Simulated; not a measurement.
# PWS3 (element-swapped structure): how the settings move a single-point run

Aim: see which settings change the result for PWS3 (element-swapped structure), by how much, and at what cost.

Computed with an electronic-structure code (reference: DFT PBE, plane waves, PAW, scalar-relativistic, no spin polarisation, unless a step's input says otherwise).

### Step 1. The starting structure

It takes space group R-3 (No. 148, trigonal). The conventional cell has a = 6.070 Å, b = 6.070 Å, c = 19.141 Å, α = 90.00°, β = 90.00°, γ = 120.00°. W (site symmetry 3) has 6 S at 2.61 Å as nearest neighbours. S (site symmetry 1) is surrounded by 1 P at 2.08 Å and 2 W at 2.61 Å. Around P (site symmetry 3) lie 3 S at 2.08 Å and 1 P at 2.10 Å.

As a file:

```
W S P
1.0
     6.07017    0.00000    0.00000
    -3.03509    5.25693    0.00000
     0.00000   -3.50462    6.38044
W S P
2 6 2
Cartesian
  0.0000 0.0000 3.2134
  3.0351 1.7523 3.1670
  2.0178 -0.0328 1.5646
  -0.9805 1.7639 1.5646
  1.9978 3.5258 1.5646
  1.0172 1.7851 4.8158
  4.0156 -0.0116 4.8158
  1.0373 -1.7735 4.8158
  0.0000 3.5046 2.1405
  3.0351 -1.7523 4.2399
```

### Step 2. The reference run

Contents of input.yaml:

```yaml
crystal:
  lattice:
    - [6.070173, 0.0, 0.0]
    - [-3.035086, 5.256927, 0.0]
    - [0.0, -3.504615, 6.38044]
  atoms:
    - { symbol: W, position: [0.16788, 0.33576, 0.50364] }
    - { symbol: W, position: [0.83212, 0.66424, 0.49636] }
    - { symbol: S, position: [0.41104, 0.15724, 0.24522] }
    - { symbol: S, position: [0.08798, 0.49902, 0.24522] }
    - { symbol: S, position: [0.7462, 0.83418, 0.24522] }
    - { symbol: S, position: [0.58896, 0.84276, 0.75478] }
    - { symbol: S, position: [0.91202, 0.50098, 0.75478] }
    - { symbol: S, position: [0.2538, 0.16582, 0.75478] }
    - { symbol: P, position: [0.44516, 0.89032, 0.33548] }
    - { symbol: P, position: [0.55484, 0.10968, 0.66452] }
  symmetry: { tolerance: 0.0003 }
kpoints:
  mp_grid: { grid: [4, 4, 4], shift: [0, 0, 0] }
magnetization:
  spin_polarized: false
scf:
  occupations: { method: fermi_dirac }
hamiltonian:
  pseudopotentials: { kind: paw }
  xc: pbe
basis:
  ecutwfc: 420
output:
  forces: true
  stress: true
  eigenvalues: true
  write_density: true
  write_potential: true
  elf: true
  volumetric_format: npy
```

Started as:

```bash
dft run input.yaml --threads 1 --pin off --max-ram 2560MiB --backend cpu --events-out ev --progress --plain --runs-dir out
```

Standard output, shortened:

```text
Warning: crystal.lattice misses the space group found at crystal.symmetry.tolerance 3.0e-4 in a digit that the deck types, which is why this is a warning: making the lattice exact moves one of its numbers by a whole unit of that number's last typed decimal, or more. The operation that it [...]
Warning: RAYON_NUM_THREADS=1 ignored (pool sized by the plan → 1); use --threads N
[...]
Pseudopotentials: kind: paw
Pseudopotential: W, paw, valence charge 14, recommended cutoff 420 eV (normal), W.paw
Pseudopotential: S, paw, valence charge 6, recommended cutoff 420 eV (normal), S.paw
Pseudopotential: P, paw, valence charge 5, recommended cutoff 420 eV (normal), P.paw
Functional definition: PBE
[...]
Crystal: 10 atoms, lattice volume = 203.603 Å³
Basis set: ecut = 420 eV, 3981 PW (Γ), exchange–correlation on 90×90×100 points (8 copies of the dense FFT grid, shifted against one another)
Bands: 47, of which v1, the nominal top of the filled ones, is band 37 counted from 1 (36 counted from 0)
Symmetry: 6 space group operations
Space group: R-3 (ITA 148), of the structure as read, at distance tolerance 1.8e-3 Å
k-points: 14 of 64
[...]
SCF iter   1: F=—  HF=-27693.252351 eV  |F-HF|=—  |Δ(HF+E_count)|=         —  Δρ=9.50e-3  dr2=3.47e-1  ethr=1.77e-3  ⟨swp⟩=8.1  Hψ=3400  notcnv=0
[...]
SCF iter   8: F=-27693.208808 eV  HF=-27693.208808 eV  |F-HF|=9.86e-9  |Δ(HF+E_count)|=   1.60e-8  Δρ=3.42e-6  dr2=1.91e-8  ethr=1.35e-10  ⟨swp⟩=14.6  Hψ=5865  notcnv=0
[...]
SCF converged after 8 iterations
Free energy (F): -27693.208808 eV
[...]
E sigma→0 (E₀):  -27693.090376 eV
Entropy (-TS):   -0.236863 eV (-23.686 meV/atom)
Fermi energy:    9.467813 eV
[...]
--- Forces (eV/Å), atoms counted from 1 ---
  atom   1  W     -0.00000000    -0.00000003    -0.14765405
  atom   2  W      0.00000000     0.00000003     0.14765405
  atom   3  S     -0.39842057     0.75964192     1.07080351
  atom   4  S     -0.45865866    -0.72486295     1.07080386
  atom   5  S      0.85707931    -0.03477822     1.07080367
  atom   6  S      0.39842057    -0.75964192    -1.07080351
  atom   7  S      0.45865866     0.72486295    -1.07080386
  atom   8  S     -0.85707931     0.03477822    -1.07080367
[...]
--- Stress (GPa, compression-positive) ---
       -7.462799       0.000000       0.000000
       -0.000000      -7.462799       0.000001
        0.000000       0.000001      -3.751029
  P = ⅓ Tr σ = -6.2255 GPa (-62.255 kbar)
--- Band table (eV; the first three rows and the last of 14) ---
[...]
```

It took 26 s on 1 thread of Arm Neoverse N1, shared host; peak memory 0.48 GiB.

### Step 3. Changed: occupations.method cold, occupations.width 0.1, hubbard.sites [{species: W, l: d, u_eff: 3.0}], hubbard.double_counting fll

input.yaml: that of step 2 with these lines changed.

```diff
@@ -22,3 +22,3 @@
 scf:
-  occupations: { method: fermi_dirac }
+  occupations: { method: cold, width: 0.1 }
 hamiltonian:
@@ -26,2 +26,3 @@
   xc: pbe
+  hubbard: { sites: [{ species: W, l: d, u_eff: 3.0 }], double_counting: fll }
 basis:
```

Started as:

```bash
dft run input.yaml --threads 1 --pin off --max-ram 2560MiB --backend cpu --events-out ev --progress --plain --runs-dir out
```

Standard output:

```text
Warning: crystal.lattice misses the space group found at crystal.symmetry.tolerance 3.0e-4 in a digit that the deck types, which is why this is a warning: making the lattice exact moves one of its numbers by a whole unit of that number's last typed decimal, or more. The operation that it misses by the most changes a squared length by the fraction 1.30e-6. The run uses the lattice that is a stretch of the typed one, with no rotation, onto the one that keeps every operation to a double's rounding (on a very oblique basis the stretch itself rounds by more); the deck's lattice vector that moved farthest moved by 2.09e-6 Å. To run the lattice as typed, set crystal.symmetry.tolerance under 1.29e-6, the least fraction by which an operation that the lattice misses changes a squared length (the same key also sets how far an atom may lie from its image, so lowering it can lose operations that the atoms keep only within it), or set crystal.symmetry.detect: false (a key that needs symmetry detection or time reversal refuses this as the deck is read). crystal.lattice made exact, in Å and degrees: [[6.07017471856046, -2.886751529283648e-7, -1.585619924413411e-7], [-3.035087109280246, 5.256925656020846, -1.1565878737691013e-6], [-1.3133710391809937e-15, -3.5046155077890626, 6.380440823913116]]. Pasted over the deck's crystal.lattice, beside positions in fractional coordinates, it runs the same cell (given as lengths and angles, that cell in the form's own orientation, a rigid turn of the misfit's size from the one run here, for which a checkpoint.post_process_only pass over this run's state can be refused: where this run relaxes nothing, give such a pass this deck's own crystal.lattice, as typed; behind a relaxation, as crystal.lattice, the state's own cell, identity.cell in its checkpoint.json), and a matrix so pasted ends this notice, except on a very skew basis of the lattice, where the rounding of the pasted numbers themselves can read as a misfit: the cell is then moved again, and that move is told again. The lattice as run is in this notice's lattice.as_run_ang field (Run.prep()["deck_notices"] in Python, the deck_notice line of an events file, deck_notices of dft run --dry-run=json, or deck_notices in record.json in the deck's checkpoint.write directory).
Warning: RAYON_NUM_THREADS=1 ignored (pool sized by the plan → 1); use --threads N
W: projections on atomic orbitals take those of the free atom [Kr 4d10 4f14] 5s2 5p6 5d4 6s2, of charge +0.00 (hamiltonian.pseudopotentials.projection_atoms); the dataset's partial waves leave at most 6.5e-5 of an orbital's norm unspanned inside its sphere
S: projections on atomic orbitals take those of the free atom [Ne] 3s2 3p4, of charge +0.00 (hamiltonian.pseudopotentials.projection_atoms); the dataset's partial waves leave at most 1.6e-7 of an orbital's norm unspanned inside its sphere
P: projections on atomic orbitals take those of the free atom [Ne] 3s2 3p3, of charge +0.00 (hamiltonian.pseudopotentials.projection_atoms); the dataset's partial waves leave at most 1.0e-7 of an orbital's norm unspanned inside its sphere
Engine: dft, aarch64-unknown-linux-gnu
[... 5 set-up lines as earlier in the session ...]
  parameter kappa = 0.804
  parameter beta = 0.06672455060314922
  exchange = pbe_x(kappa = kappa, mu = beta*pi^2/3)
  correlation = pbe_c(beta = beta)
Crystal: 10 atoms, lattice volume = 203.603 Å³
Basis set: ecut = 420 eV, 3981 PW (Γ), exchange–correlation on 90×90×100 points (8 copies of the dense FFT grid, shifted against one another)
Bands: 47, of which v1, the nominal top of the filled ones, is band 37 counted from 1 (36 counted from 0)
[... 2 set-up lines as earlier in the session ...]
k-points: 14 of 64
Non-local potential: W, projectors of the file, l = 0: 3, l = 1: 2, l = 2: 2, l = 3: 1
Non-local potential: S, projectors of the file, l = 0: 2, l = 1: 2, l = 2: 2
Non-local potential: P, projectors of the file, l = 0: 2, l = 1: 2, l = 2: 2
PAW form: soft (Blöchl's): semilocal exchange-correlation on the pseudo side does not see the compensation charge
PAW one-centre angular grid: W, 590 points (default); XC on 64 Gauss nodes
PAW one-centre angular grid: S, 110 points (default); XC on 64 Gauss nodes
PAW one-centre angular grid: P, 110 points (default); XC on 64 Gauss nodes
Initial density: superposition of atomic densities (chi_scale 0.1, normalization cell, long waves of neutral atoms under a Hubbard term (reshape's long-wave potential 0.03 eV rms, cloud 2.67 Å wide))
Initial wavefunctions: pseudopotential atomic-orbital guess
Functional: x = pbe(κ = 0.804, μ = 0.2195149727645171), c = pbe(β = 0.06672455060314922)
SCF iter   1: F=—  HF=-27685.833231 eV  |F-HF|=—  |Δ(HF+E_count)|=         —  Δρ=4.13e-2  dr2=3.00e0  ethr=3.10e-3  ⟨swp⟩=8.0  Hψ=3310  notcnv=0
preconditioner: auto → Kerker (q_TF=auto, 2.305 Å⁻¹)  [metal: Δε(μ)=0.004 eV  Ē_g=8.570 eV  σ=0.100 eV  W_gap=0.03  n_scr=46 (ndim 8)  ℏωp=19.8 eV  f_vac=0.003  D(μ)=8.76/eV (n_scr^D=70)]
SCF iter   2: F=—  HF=-27686.291720 eV  |F-HF|=—  |Δ(HF+E_count)|=   4.58e-1  S|Δr|=    0.00e0  Δρ=2.58e-2  dr2=1.62e0  ethr=3.10e-3  ⟨swp⟩=1.1  Hψ=776  notcnv=0  defer=2
SCF iter   3: F=—  HF=-27686.330316 eV  |F-HF|=—  |Δ(HF+E_count)|=   3.86e-2  S|Δr|=    0.00e0  Δρ=5.71e-3  dr2=1.05e-1  ethr=2.19e-3  ⟨swp⟩=3.2  Hψ=1066  notcnv=0  defer=5
SCF iter   4: F=—  HF=-27686.342529 eV  |F-HF|=—  |Δ(HF+E_count)|=   1.22e-2  S|Δr|=    0.00e0  Δρ=2.37e-3  dr2=4.47e-2  ethr=1.41e-4  ⟨swp⟩=2.5  Hψ=1126  notcnv=0  defer=45
SCF iter   5: F=—  HF=-27686.347285 eV  |F-HF|=—  |Δ(HF+E_count)|=   4.76e-3  S|Δr|=    0.00e0  Δρ=1.33e-3  dr2=1.96e-2  ethr=6.04e-5  ⟨swp⟩=1.5  Hψ=788  notcnv=0  defer=45
SCF iter   6: F=—  HF=-27686.348331 eV  |F-HF|=—  |Δ(HF+E_count)|=   1.05e-3  S|Δr|=    0.00e0  Δρ=6.55e-4  dr2=1.81e-3  ethr=2.65e-5  ⟨swp⟩=2.1  Hψ=849  notcnv=0  defer=45
SCF iter   7: F=—  HF=-27686.349900 eV  |F-HF|=—  |Δ(HF+E_count)|=   1.57e-3  S|Δr|=    0.00e0  Δρ=7.61e-4  dr2=6.31e-4  ethr=2.45e-6  ⟨swp⟩=2.4  Hψ=1268  notcnv=0  defer=45
SCF iter   8: F=—  HF=-27686.350760 eV  |F-HF|=—  |Δ(HF+E_count)|=   8.60e-4  S|Δr|=    0.00e0  Δρ=8.61e-4  dr2=6.51e-4  ethr=8.53e-7  ⟨swp⟩=2.6  Hψ=1086  notcnv=0  defer=45
SCF iter   9: F=—  HF=-27686.351774 eV  |F-HF|=—  |Δ(HF+E_count)|=   1.01e-3  S|Δr|=    0.00e0  Δρ=9.60e-4  dr2=8.13e-4  ethr=8.53e-7  ⟨swp⟩=2.0  Hψ=681  notcnv=0  defer=45
SCF iter  10: F=—  HF=-27686.349983 eV  |F-HF|=—  |Δ(HF+E_count)|=   1.79e-3  S|Δr|=    0.00e0  Δρ=7.88e-4  dr2=5.80e-4  ethr=8.53e-7  ⟨swp⟩=2.0  Hψ=1150  notcnv=0  defer=45
SCF iter  11: F=—  HF=-27686.347516 eV  |F-HF|=—  |Δ(HF+E_count)|=   2.47e-3  S|Δr|=    0.00e0  Δρ=3.18e-4  dr2=1.26e-4  ethr=7.84e-7  ⟨swp⟩=2.8  Hψ=1183  notcnv=0  defer=45
SCF iter  12: F=—  HF=-27686.347031 eV  |F-HF|=—  |Δ(HF+E_count)|=   4.85e-4  S|Δr|=    0.00e0  Δρ=2.03e-4  dr2=7.73e-5  ethr=1.71e-7  ⟨swp⟩=2.9  Hψ=1277  notcnv=0  defer=45
SCF iter  13: F=—  HF=-27686.346866 eV  |F-HF|=—  |Δ(HF+E_count)|=   1.65e-4  S|Δr|=    0.00e0  Δρ=1.30e-4  dr2=1.60e-5  ethr=1.04e-7  ⟨swp⟩=2.4  Hψ=1187  notcnv=0  defer=45
SCF iter  14: F=—  HF=-27686.346763 eV  |F-HF|=—  |Δ(HF+E_count)|=   1.03e-4  S|Δr|=    0.00e0  Δρ=5.57e-5  dr2=6.16e-6  ethr=2.16e-8  ⟨swp⟩=3.2  Hψ=1396  notcnv=0  defer=45
SCF iter  15: F=—  HF=-27686.346746 eV  |F-HF|=—  |Δ(HF+E_count)|=   1.73e-5  S|Δr|=    0.00e0  Δρ=5.01e-6  dr2=1.61e-7  ethr=8.32e-9  ⟨swp⟩=3.0  Hψ=1336  notcnv=0  defer=45
SCF iter  16: F=-27686.346746 eV  HF=-27686.346746 eV  |F-HF|=3.94e-9  |Δ(HF+E_count)|=   1.89e-8  S|Δr|=    0.00e0  Δρ=2.54e-6  dr2=3.24e-8  ethr=1.35e-10  ⟨swp⟩=19.9  Hψ=5789  notcnv=0
SCF 1 converged in 16 iterations: F = -27686.346746 eV  dr2 = 3.24e-8
SCF converged after 16 iterations
Stability not checked: this state was not tested for a lower state beside it, because cold or Methfessel-Paxton smearing, or corrected tetrahedra, fill the levels in a way that the test cannot read (fill_not_monotonic; see scf.lower_state_search)
Free energy (F): -27686.346746 eV
Harris-Foulkes:  -27686.346746 eV  (|F-HF|=3.94e-9)
Internal energy: -27686.332267 eV  (E = F + TS)
E sigma→0 (E₀):  -27686.341920 eV
Entropy (-TS):   -0.014480 eV (-1.448 meV/atom)
Fermi energy:    9.241970 eV
--- Per-component energies (eV) ---
  E_band       = -493.757915
  E_kinetic    = 1678.638764
  E_local      = -4024.337287  (includes V_loc(G=0)·N_el)
  E_nonlocal   = 241.967230
  E_hartree    = 1512.877581
  E_xc         = -1234.426312
  E_vxc        = -1117.162178  (∫ρ·V_xc dr)
  E_hubbard    = 6.565843  (on-site DFT+U / exact-exchange correction)
  E_vhub       = -2.074368  (the Hubbard potential's part of the band-sum identity)
  E_paw        = -21866.239878  (= ΣΔE_a)
  E_vpaw       = -296.552917  (= ΣTr[D̂ρ^β])
  E_aug_tail   = -0.000099  (compensation charges beyond the density's cutoff)
  E_ewald      = -4001.378109
  E_smearing   = -0.014480  (= −TS)
  E_closure    = 0.000000  (closes the sum)
  Σ components = -27686.346746   (vs F -27686.346746, Δ=0.00e0)
--- Forces (eV/Å), atoms counted from 1 ---
  atom   1  W     -0.00000000    -0.00000004    -0.17118151
  atom   2  W      0.00000000     0.00000004     0.17118151
  atom   3  S     -0.23746340     0.47195097     0.89103874
  atom   4  S     -0.28998961    -0.44162453     0.89103896
  atom   5  S      0.52745309    -0.03032581     0.89103884
  atom   6  S      0.23746340    -0.47195097    -0.89103874
  atom   7  S      0.28998961     0.44162453    -0.89103896
  atom   8  S     -0.52745309     0.03032581    -0.89103884
  atom   9  P     -0.00000004    -0.00000040    -1.69103235
  atom  10  P      0.00000004     0.00000040     1.69103235
  max |Σ_I F_I| component: 2.22e-16 eV/Å
--- Stress (GPa, compression-positive) ---
       -7.444124       0.000000       0.000000
       -0.000000      -7.444124       0.000001
        0.000000       0.000001      -2.450884
  P = ⅓ Tr σ = -5.7797 GPa (-57.797 kbar)
--- Band table (eV; the first three rows and the last of 14) ---
  k-point 0: bands = ["-65.2763", "-65.2735", "-29.5522", "-29.5522", "-29.5006", "-29.5006", "-29.4698", "-29.4558", "-8.5262", "-6.9578", "-5.3165", "-5.3165", "-5.0444", "-5.0444", "-3.1776", "-0.6150", "0.8882", "1.4470", "1.4470", "2.3542", "2.3542", "3.4492", "4.1421", "4.7305", "4.7305", "4.8726", "5.0020", "5.0020", "5.3020", "5.3020", "5.8587", "6.0770", "6.0770", "8.1601", "8.1601", "8.1652", "8.9044", "8.9044", "9.3548", "10.0775", "10.1534", "10.3259", "10.3259", "11.2011", "11.2011", "11.6541", "12.0961"]
  k-point 1: bands = ["-65.2763", "-65.2735", "-29.5522", "-29.5522", "-29.5006", "-29.5006", "-29.4698", "-29.4558", "-8.4881", "-7.0424", "-5.3235", "-5.3235", "-5.0379", "-5.0379", "-3.0732", "-0.6709", "0.9651", "1.4988", "1.4988", "2.3324", "2.3324", "3.3937", "4.1835", "4.6042", "4.6042", "4.9228", "5.0595", "5.0595", "5.2802", "5.2802", "5.4113", "6.0515", "6.0515", "8.1577", "8.1577", "8.4141", "8.9237", "8.9237", "9.3541", "10.1167", "10.3791", "10.4771", "10.4771", "11.3120", "11.3120", "11.7984", "11.8704"]
  k-point 2: bands = ["-65.2763", "-65.2735", "-29.5523", "-29.5523", "-29.5006", "-29.5006", "-29.4698", "-29.4558", "-8.4463", "-7.1286", "-5.3303", "-5.3303", "-5.0316", "-5.0316", "-2.9686", "-0.7206", "1.0289", "1.5566", "1.5566", "2.3043", "2.3043", "3.3338", "4.3809", "4.5254", "4.5254", "4.8114", "4.9907", "4.9907", "5.0441", "5.3574", "5.3574", "6.0079", "6.0079", "8.1615", "8.1615", "8.5785", "8.9315", "8.9315", "9.3515", "10.2839", "10.4790", "10.6225", "10.6225", "11.3631", "11.3631", "11.8652", "11.8955"]
  k-point 13: bands = ["-65.2753", "-65.2743", "-29.5571", "-29.5362", "-29.5170", "-29.4958", "-29.4651", "-29.4604", "-8.2983", "-6.8861", "-5.7777", "-5.4924", "-5.2631", "-5.2248", "-2.4934", "-0.5203", "1.4653", "1.5910", "1.9402", "2.1718", "2.9247", "3.4873", "4.0031", "4.1629", "4.2884", "4.5714", "4.6844", "4.9891", "5.3050", "5.4693", "5.6598", "5.8755", "6.0770", "6.9067", "7.7276", "7.8861", "9.2528", "9.3606", "9.6209", "9.9286", "10.0876", "10.3652", "10.5779", "11.4895", "11.5985", "11.8768", "12.1192"]
Occupation matrices written to <dir>
```

Wall time 40 s (1 thread of Arm Neoverse N1, shared host); peak memory 0.56 GiB.

Changing the smearing and Hubbard U moves the energy by +674.8 meV/atom (σ→0 values), and the pressure goes from -6.2 to -5.8 GPa and the largest force goes from 1.76 to 1.69 eV/Å. The U term adds an energy of its own, so the shift says nothing about which run is better. Cost: 16 SCF cycles against 8, 40 s against 26 s.

### Step 4. Changed: ecutwfc 350 eV

input.yaml: that of step 2 with these lines changed.

```diff
@@ -27,3 +27,3 @@
 basis:
-  ecutwfc: 420
+  ecutwfc: "350 eV"
 output:
@@ -32,5 +32 @@
   eigenvalues: true
-  write_density: true
-  write_potential: true
-  elf: true
-  volumetric_format: npy
```

Started as:

```bash
dft run input.yaml --threads 1 --pin off --max-ram 2560MiB --backend cpu --events-out ev --progress --plain --runs-dir out
```

Standard output, shortened:

```text
Warning: crystal.lattice misses the space group found at crystal.symmetry.tolerance 3.0e-4 in a digit that the deck types, which is why this is a warning: making the lattice exact moves one of its numbers by a whole unit of that number's last typed decimal, or more. The operation that it [...]
Warning: basis.ecutwfc = 350 eV is below the records' recommended 420 eV, and the density's cutoff is lower with it unless basis.ecutrho_ratio is high enough to keep the records' density cutoff: compare with a run at a higher cutoff
Warning: RAYON_NUM_THREADS=1 ignored (pool sized by the plan → 1); use --threads N
[...]
[... 5 set-up lines as earlier in the session ...]
[...]
Crystal: 10 atoms, lattice volume = 203.603 Å³
Basis set: ecut = 350 eV, 3031 PW (Γ), exchange–correlation on 80×80×90 points (8 copies of the dense FFT grid, shifted against one another)
[...]
k-points: 14 of 64
[...]
SCF iter   1: F=—  HF=-27693.223167 eV  |F-HF|=—  |Δ(HF+E_count)|=         —  Δρ=9.54e-3  dr2=3.50e-1  ethr=1.77e-3  ⟨swp⟩=8.1  Hψ=3380  notcnv=0
[...]
SCF iter   8: F=-27693.179304 eV  HF=-27693.179304 eV  |F-HF|=7.03e-9  |Δ(HF+E_count)|=   1.08e-8  Δρ=3.48e-6  dr2=2.18e-8  ethr=1.35e-10  ⟨swp⟩=8.3  Hψ=3035  notcnv=0
[...]
SCF converged after 8 iterations
Free energy (F): -27693.179304 eV
[...]
E sigma→0 (E₀):  -27693.060870 eV
Entropy (-TS):   -0.236868 eV (-23.687 meV/atom)
Fermi energy:    9.468586 eV
[...]
--- Forces (eV/Å), atoms counted from 1 ---
  atom   1  W     -0.00000000    -0.00000003    -0.14760756
  atom   2  W      0.00000000     0.00000003     0.14760756
  atom   3  S     -0.39883428     0.76059316     1.06943119
  atom   4  S     -0.45927560    -0.72569684     1.06943154
  atom   5  S      0.85810996    -0.03489556     1.06943135
  atom   6  S      0.39883428    -0.76059316    -1.06943119
  atom   7  S      0.45927560     0.72569684    -1.06943154
  atom   8  S     -0.85810996     0.03489556    -1.06943135
[...]
--- Stress (GPa, compression-positive) ---
       -7.442381       0.000000       0.000000
       -0.000000      -7.442381       0.000001
        0.000000       0.000001      -3.746878
  P = ⅓ Tr σ = -6.2105 GPa (-62.105 kbar)
--- Band table (eV; the first three rows and the last of 14) ---
[...]
```

Run time: 14 s. Hardware: 1 thread of Arm Neoverse N1, shared host; peak memory 0.43 GiB.

Changing the cutoff moves the energy by +3.0 meV/atom. The lower cutoff gives the higher energy: the smaller basis describes the state less well. The log warns that the cutoff is under what these potentials recommend, so the shift is basis error.

(Part 1 of 2 ends here.)
